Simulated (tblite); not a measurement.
# C7H8ClFSi: the cost of one run

Computed with tblite 0.8.0 and PySCF 2.14.0, with density-fitted response routines of our own, on a single molecule in the gas phase. Atoms are numbered from 0 throughout.

### 1 The molecule as given

18 atoms, charge 0, multiplicity 1; geometry from: force field or distance geometry start.

Bonds of the start (Å): C0–C1 1.48, C1–C2 1.25, C2–C3 1.50, C3–C4 1.32, C4–F5 1.32, C4–Si6 1.91, Si6–C7 1.82, C7–C8 1.30, C8–Cl9 1.82, C8–C3 1.44, C0–H10 1.11, C0–H11 1.08, C0–H12 1.14, C1–H13 1.11, C2–H14 1.13, Si6–H15 1.43, Si6–H16 1.45, C7–H17 1.07.

### 2 Relaxing the molecule with GFN2-xTB

What the job is given:

```
{"job": {"kind": "relax", "xc": "GFN2-xTB", "basis": "xTB"}, "charge": 0, "multiplicity": 1}
C      2.466000    -0.897400    -0.326200
C      2.194400     0.552800    -0.232700
C      1.071000     1.084200    -0.061900
C     -0.266400     0.420600     0.045300
C     -0.553400    -0.869000     0.033900
F      0.099300    -2.010200    -0.103700
Si    -2.443200    -1.061300     0.224100
C     -2.574100     0.749000     0.330400
C     -1.403500     1.293500     0.222600
Cl    -1.356100     3.106100     0.303100
H      1.983900    -1.227700    -1.266600
H      2.277600    -1.436700     0.595600
H      3.578200    -1.023000    -0.514800
H      3.094700     1.194900    -0.294900
H      1.095300     2.211700    -0.011400
H     -3.029800    -1.685500    -0.917700
H     -2.743000    -1.661400     1.511600
H     -3.499700     1.265800     0.451800
```

Command:

```bash
$ OMP_NUM_THREADS=1 python probes_run.py task.json out
```

One launch serves the whole session: the jobs run in the order shown.

**Question.** How long does this first job take on 1 thread of Arm Neoverse N1, shared host?

About 2.4 s.
